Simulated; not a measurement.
# AlGeBN: further runs on a relaxed guess

Program: an electronic-structure code. Level of theory: DFT PBE, scalar-relativistic, plane waves, PAW. These are calculated values, not measurements.

## (1) The starting structure

Symmetry: P3m1, No. 156, trigonal system. The conventional cell has a = 3.118 Å, b = 3.118 Å, c = 5.915 Å, α = 90.00°, β = 90.00°, γ = 120.00°. Al (site symmetry 3m) is surrounded by 3 B at 2.22 Å. Ge (site symmetry 3m) has 3 N at 2.10 Å as nearest neighbours. Around B (site symmetry 3m) lie 1 N at 1.41 Å. N (site symmetry 3m) is surrounded by 1 B at 1.41 Å.

As a file:

```
CELL_PARAMETERS angstrom
3.11838 0.00000 0.00000
-1.55919 2.70059 0.00000
0.00000 0.00000 5.91513
ATOMIC_POSITIONS crystal
Al 0.66667 0.33333 0.39999
Ge 0.33333 0.66667 0.04046
B 0.00000 0.00000 0.61981
N 0.00000 0.00000 0.85854
```

The cell was relaxed beforehand at this level, from an invented guess; it needn't be the stable form of this composition. At a tolerance of 0.05 Å it has space group P3m1 (No. 156); it has 12.45 Å³/atom, an uncorrected energy of +0.23 eV/atom over the elements.

## (2) Bands, states and charges

input.yaml

```yaml
crystal:
  lattice:
    - [3.1183750788, 0.0, 0.0]
    - [-1.5591875394, 2.7005920368, 0.0]
    - [0.0, 0.0, 5.9151331355]
  atoms:
    - { symbol: Al, position: [0.6666666667, 0.3333333333, 0.3999941893] }
    - { symbol: Ge, position: [0.3333333333, 0.6666666667, 0.0404576059] }
    - { symbol: B, position: [0.0, 0.0, 0.6198106278] }
    - { symbol: "N", position: [0.0, 0.0, 0.858536567] }
basis:
  ecutwfc: 420
kpoints:
  mp_grid: { grid: [18, 18, 8] }
  band_path:
    path:
      - [[0.0, 0.0, 0.0], [0.5, 0.0, 0.0], [0.33333333, 0.33333333, 0.0], [0.0, 0.0, 0.0], [0.0, 0.0, 0.5], [0.5, 0.0, 0.5], [0.33333333, 0.33333333, 0.5], [0.0, 0.0, 0.5]]
      - [[0.5, 0.0, 0.5], [0.5, 0.0, 0.0]]
      - [[0.33333333, 0.33333333, 0.5], [0.33333333, 0.33333333, 0.0]]
    npoints: 14
hamiltonian:
  xc: pbe
scf:
  occupations: { method: gaussian, width: 0.1 }
  n_extra_bands: 10
output:
  forces: true
  stress: true
  eigenvalues: true
  populations: true
  dos: { projected: true, de: 0.02, nscf_kmesh: { grid: [22, 22, 10] } }
  bader: true
  write_density: true
  write_potential: true
  elf: true
  volumetric_format: npy
```

Command:

```console
> dft run input.yaml --threads 1 --pin off --max-ram 2048MiB --backend cpu --events-out ev --progress --plain --runs-dir out
```

What time and memory should one allow on 1 thread of Arm Neoverse V2, shared host?

About 2.1 min, with a peak of 0.59 GiB.
